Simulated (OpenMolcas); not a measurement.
# Nd³⁺ among point charges: CASSCF levels and susceptibility

How does a field of 6 point charges split the states of Nd³⁺, and what χT follows?

The numbers are computed with OpenMolcas 26.06 (state-averaged CASSCF, spin-orbit coupling by RASSI with atomic mean-field integrals), except any that are marked as measured or tabulated.

## (1) Starting point

```
Species                           : Nd³⁺ (neodymium, Z = 60, 57 electrons)
Basis                             : ANO-RCC-VDZP [7s6p4d2f1g], 68 functions
Scalar Hamiltonian                : DKH2, point nucleus
Inactive shells                   : 1s 2s 2p 3s 3p 3d 4s 4p 4d 5s 5p
Active space                      : 3 electrons in 7 orbitals (4f)
Some configurations of this space : 4f3
Orbitals                          : optimised for the highest spin of each parity, averaged over all roots
```

The outer shells:

4f3
```
4f [↑ ][↑ ][↑ ][  ][  ][  ][  ]
```

The ion sits among 6 point charges of -0.5 e arranged as a trigonal prism (D3h), 2.79 Å from the ion, with a polar angle of 54.0° against the regular 49.1°.

Each step is its own input file, run in one work folder so that later steps find the files of earlier ones. Labels, J, g values, rates, χT and fits are worked out afterwards by a script from the matrices that RASSI stores.

## (2) One- and two-electron integrals

File a.inp:

```
&GATEWAY
Coord
1

Nd 0.0 0.0 0.0
Basis=ANO-RCC-VDZP
Group=NoSym
NoMove
AngMom=0.0 0.0 0.0
AMFI
XField
6 Angstrom 0
2.257444 0.000000 1.639527 -0.500000
-1.128722 1.955004 1.639527 -0.500000
-1.128722 -1.955004 1.639527 -0.500000
2.257444 0.000000 -1.639527 -0.500000
-1.128722 1.955004 -1.639527 -0.500000
-1.128722 -1.955004 -1.639527 -0.500000
&SEWARD
```

Launch:

```sh
$ OMP_NUM_THREADS=1 MOLCAS_MEM=2252 MOLCAS_PROJECT=a pymolcas a.inp > a.log
```

Log:

```text
Basis set label: ND.ANO-RCC...7S6P4D2F1G.

      Electronic valence basis set:
      ------------------
      Associated Effective Charge  60.000000 au
      Associated Actual Charge     60.000000 au
      Nuclear Model: Point charge

      Shell  nPrim  nBasis  Cartesian Spherical Contaminant
         s      25       7        X
         p      22       6        X
         d      15       4                 X
         f      11       2                 X
         g       4       1                 X
                  Relativistic Douglas-Kroll-Hess integrals:
                    - DKH order of Hamiltonian: 2
                    - DKH order of Properties : 0
                  Atomic mean-field integrals
```

## (3) Reference wave functions, quartets, 35 roots

File a.inp:

```
&RASSCF
FileOrb=start.orb
Symmetry=1
Spin=4
nActEl=3 0 0
Inactive=27
Ras2=7
CIRoot=35 35 1
SDav=35
CIMx=300
Iter=120 100
PrWF=0.3
OrbListing=Nothing
MaxOrb=0
>>> COPY $Project.JobIph JOB001
```

start.orb holds the contracted functions of the basis, ordered by shell, or the orbitals of the step before.

Log, cut to the lines that bear on the results:

```text
[...]
      Number of active orbitals                  7
[...]
      Spin quantum number                      1.5
[...]
      Active orbitals                            7
[...]
      Number of CSFs                            35
      Number of root(s) required                35
[...]
      Convergence after  9 iterations
[...]
      Natural orbitals and occupation numbers for root  1
      sym 1:   0.611820   0.276169   0.539809   0.460429   0.479155   0.244676   0.387942
      Natural orbitals and occupation numbers for root  2
      sym 1:   0.609090   0.272190   0.545524   0.479629   0.456497   0.248181   0.388889
      Natural orbitals and occupation numbers for root  3
      sym 1:   0.909653   0.226063   0.000000   0.090347   0.773937   0.226063   0.773937
::    RASSCF root number  1 Total energy:  -9616.44222938
::    RASSCF root number  2 Total energy:  -9616.44222938
::    RASSCF root number  3 Total energy:  -9616.44221618
[...]
::    RASSCF root number 27 Total energy:  -9616.33737413
::    RASSCF root number 28 Total energy:  -9616.33737413
::    RASSCF root number 29 Total energy:  -9616.33729882
::    RASSCF root number 30 Total energy:  -9616.33728349
```

## (4) CASSCF: doublets, 112 roots

File a.inp:

```
&RASSCF
FileOrb=start.orb
Symmetry=1
Spin=2
nActEl=3 0 0
Inactive=27
Ras2=7
CIRoot=112 112 1
SDav=112
CIMx=300
Iter=120 100
PrWF=0.3
OrbListing=Nothing
MaxOrb=0
CIOnly
>>> COPY $Project.JobIph JOB002
```

Launch:

```sh
$ OMP_NUM_THREADS=1 MOLCAS_MEM=2252 MOLCAS_PROJECT=a pymolcas a.inp > a.log
```

Log, cut to the lines that bear on the results:

```text
[...]
      Number of active orbitals                  7
[...]
      Spin quantum number                      0.5
[...]
      Active orbitals                            7
[...]
      Number of CSFs                           112
      Number of root(s) required               112
[...]
      Natural orbitals and occupation numbers for root  1
      sym 1:   0.472252   0.406241   0.445591   0.419588   0.445591   0.406241   0.404496
      Natural orbitals and occupation numbers for root  2
      sym 1:   0.405935   0.405935   0.471384   0.405266   0.446396   0.418688   0.446396
      Natural orbitals and occupation numbers for root  3
      sym 1:   0.423763   0.486373   0.411649   0.422298   0.411909   0.423760   0.420249
::    RASSCF root number  1 Total energy:  -9616.37656816
::    RASSCF root number  2 Total energy:  -9616.37656759
::    RASSCF root number  3 Total energy:  -9616.37656454
[...]
::    RASSCF root number 27 Total energy:  -9616.34317501
::    RASSCF root number 28 Total energy:  -9616.34317501
::    RASSCF root number 29 Total energy:  -9616.34315778
::    RASSCF root number 30 Total energy:  -9616.34315548
```

CIOnly: the orbitals of an earlier block are kept, and only the CI is solved.

## (5) State interaction with spin-orbit coupling

File a.inp:

```
&RASSI
NrOfJobIphs=2 35 89
1 2 3 4 5 6 7 8 9 10 11 12 13 14 15 16 17 18 19 20 21 22 23 24 25 26 27
28 29 30 31 32 33 34 35
1 2 3 4 5 6 7 8 9 10 11 12 13 14 15 16 17 18 19 20 21 22 23 24 25 26 27
28 29 30 31 32 33 34 35 36 37 38 39 40 41 42 43 44 45 46 47 48 49 50 51
52 53 54 55 56 57 58 59 60 61 62 63 64 65 66 67 68 69 70 71 72 73 74 75
76 77 78 79 80 81 82 83 84 85 86 87 88 89
IphNames
JOB001
JOB002
EJob
SpinOrbit
DIPRint=1.0
SOCoupling=1000.0
Subsets=2
Property=9
'ANGMOM' 1 'ANGMOM' 2 'ANGMOM' 3 'MLTPL  1' 1 'MLTPL  1' 2 'MLTPL  1' 3
'AMFI' 1 'AMFI' 2 'AMFI' 3
SOProperty=3
'ANGMOM' 1 'ANGMOM' 2 'ANGMOM' 3
```

Log, cut to the lines that bear on the results:

```text
SPIN-FREE ENERGIES:
  (Shifted by EMIN (a.u.) =      -9616.4422293772)
 SF State       Relative EMIN(au)   Rel lowest level(eV)    D:o, cm**(-1)      L_eff
     1             0.0000000000        0.0000000000              0.0000         6.0
     2             0.0000000000        0.0000000000              0.0000         6.0
     3             0.0000131980        0.0003591369              2.8966         6.0
     4             0.0000255752        0.0006959361              5.6131         6.0
     5             0.0000255752        0.0006959361              5.6131         6.0
     6             0.0000348847        0.0009492610              7.6563         6.0
     7             0.0000761735        0.0020727857             16.7181         6.0
     8             0.0000761735        0.0020727857             16.7181         6.0
     9             0.0000819371        0.0022296234             17.9831         6.0
    10             0.0000824422        0.0022433668             18.0940         6.0
[...]
Eigenvalues of complex Hamiltonian:
   -----------------------------------
  (Shifted by EMIN (a.u.) =      -9616.4422293772)
 SO State       Relative EMIN(au)   Rel lowest level(eV)    D:o, cm**(-1)     J-value
     1            -0.0170108197        0.0000000000              0.0000         3.3
     2            -0.0170108197        0.0000000000              0.0000         3.3
     3            -0.0169968566        0.0003799556              3.0645         3.7
     4            -0.0169968566        0.0003799556              3.0645         3.7
     5            -0.0169593385        0.0014008766             11.2988         2.3
     6            -0.0169593385        0.0014008766             11.2988         2.3
     7            -0.0169492809        0.0016745561             13.5062         3.9
     8            -0.0169492809        0.0016745561             13.5062         3.9
     9            -0.0169087761        0.0027767499             22.3960         4.5
    10            -0.0169087761        0.0027767499             22.3960         4.5
    11            -0.0079121452        0.2475875479           1996.9282         3.5
[...]
```

These steps: 38 s of run time, 1 thread of Arm Neoverse V1, shared host.

States without spin-orbit coupling:

| state | degeneracy | E (cm-1) | free-ion L (%) |
| --- | --- | --- | --- |
| 4E | 2 | 0 | I (100) |
| 4A1 | 1 | 3 | I (100) |
| 4E | 2 | 6 | I (100) |
| 4A2 | 1 | 8 | I (100) |
| 4E | 2 | 17 | I (100) |
| quartet | 2 | 18 | I (100) |
| 4E | 2 | 27 | I (100) |
| 4A1 | 1 | 31 | I (100) |
| doublet | 2 | 14411 | H (100) |
| 2E | 2 | 14412 | H (100) |
| 2E | 2 | 14417 | H (100) |
| 2E | 2 | 14424 | H (100) |
| 2A2 | 1 | 14426 | H (100) |
| 2E | 2 | 14428 | H (100) |
| 4E | 2 | 14628 | F (100) |
| 4E | 2 | 14638 | F (100) |
| 4A1 | 1 | 14641 | S (100) |
| 4A2 | 1 | 14643 | F (100) |
| 4A1 | 1 | 14656 | F (100) |
| 4A2 | 1 | 14659 | F (100) |
| doublet | 3 | 19186 | G (100) |
| 2E | 2 | 19186 | G (100) |
| doublet | 2 | 19190 | G (100) |
| 2E | 2 | 19199 | G (100) |

With spin-orbit coupling:

```
E (cm-1)  Degeneracy  Label  2S+1     J  abs mJ (%)                g
     0.0           2   E1/2     4  4.50    7/2 (77)   2.46 2.46 3.10
     3.1           2   E1/2     4  4.50    5/2 (77)   1.63 2.46 2.46
    11.3           2   E3/2     4  4.50    9/2 (82)   0.00 0.00 5.02
    13.5           2   E3/2     4  4.50    3/2 (82)   0.00 0.00 0.61
    22.4           2   E1/2     4  4.50   1/2 (100)   0.72 3.66 3.66
    1997           2   E3/2     4  5.50   9/2 (100)   0.00 0.00 8.69
    1997           2   E1/2     4  5.50   7/2 (100)   0.61 0.61 6.71
    2003           2   E1/2     4  5.50   5/2 (100)   0.61 0.61 4.78
    2005           2   E1/2     4  5.50  11/2 (100)  0.00 0.00 10.63
    2010           2   E3/2     4  5.50   3/2 (100)   0.00 0.00 2.89
    2014           2   E1/2     4  5.50   1/2 (100)   0.96 5.80 5.80
    4153           2   E3/2     4  6.50   9/2 (100)   0.00 0.00 9.95
    4155           2   E1/2     4  6.50  11/2 (100)  0.03 0.03 12.17
    4157           2   E1/2     4  6.50    7/2 (99)   1.30 1.30 7.64
    4163           2   E1/2     4  6.50    5/2 (99)   1.30 1.30 5.43
    4164           2   E1/2     4  6.50  13/2 (100)  0.03 0.03 14.39
    4169           2   E3/2     4  6.50   3/2 (100)   0.00 0.00 3.31
    4173           2   E1/2     4  6.50   1/2 (100)   1.11 7.75 7.75
    6423           2   E1/2     4  7.50  11/2 (100)  0.09 0.09 13.16
    6424           2   E3/2     4  7.50   9/2 (100)  0.00 0.00 10.73
    6429           2   E1/2     4  7.50  13/2 (100)  0.08 0.08 15.57
    6429           2   E1/2     4  7.50    7/2 (96)   3.36 3.36 7.87
    6438           2   E1/2     4  7.50    5/2 (96)   3.37 3.37 5.47
    6439           2   E3/2     4  7.50  15/2 (100)  0.00 0.00 17.94
```

The table of states holds 24 of 75 computed; the rest, higher up, is left out. Labels of spin-orbit levels are those of the rotation subgroup (D3 for D3h). Principal g values are given for doublets only; a zero marks a field direction without first-order Zeeman splitting.

Powder χT (cm³ K/mol): 1.18 at 2 K, 1.42 at 5 K, 1.56 at 10 K, 1.63 at 20 K, 1.66 at 50 K, 1.67 at 100 K, 1.68 at 150 K, 1.69 at 200 K, 1.69 at 250 K, 1.70 at 300 K.

Stevens parameters of the J = 9/2 multiplet, 22 cm⁻¹ wide (cm⁻¹): B20 = -1.508e-01, B40 = 4.973e-03, B60 = -2.981e-05, B66 = -2.559e-04.

Orbitals of the lowest block (energies include the constant potential of the surroundings):

| shell | space | energy (hartree) | mean occupation | ⟨r²⟩ (bohr²) |
| --- | --- | --- | --- | --- |
| 1s | inactive | -1607.8791 | 2.000 | 0.000726 |
| 2s | inactive | -264.8407 | 2.000 | 0.0119 |
| 2p | inactive | -237.0050 | 6.000 | 0.00957 |
| 3s | inactive | -59.7259 | 2.000 | 0.0804 |
| 3p | inactive | -50.7017 | 6.000 | 0.0804 |
| 3d | inactive | -37.9853 | 10.000 | 0.0684 |
| 4s | inactive | -13.1253 | 2.000 | 0.415 |
| 4p | inactive | -10.0502 | 6.000 | 0.467 |
| 4d | inactive | -5.5105 | 10.000 | 0.576 |
| 4f | RAS2 |  | 3.000 | 1.10 |
| 5s | inactive | -2.2930 | 2.000 | 2.43 |
| 5p | inactive | -1.4199 | 6.000 | 3.12 |

## (6) What came out

| quantity | value |
| --- | --- |
| method | CASSCF |
| spin-free ground state | 4E, 2-fold in its orbital part |
| first state of the same spin within the active space | 4A1 at 2.9 cm⁻¹ |
| lowest level | 2-fold E1/2, g = 2.46, 2.46, 3.10 |
| next level | 3.1 cm⁻¹ |
| χT at 300 K | 1.70 cm³ K/mol |
| effective moment at 300 K | 3.69 μB |

**Reading.** The spin-free ground state (4E) comes to 100 % from free-ion I terms and keeps the highest spin of the shell. The doublets rest on orbitals optimised for another spin in at least one step, which raises them against the optimised states. Not all states of the active space went into the spin-orbit step. High states of lower spin are left out of the spin-orbit mixing, and CASSCF puts spin-flip levels too high. This is an electrostatic model: the charges have no orbitals.
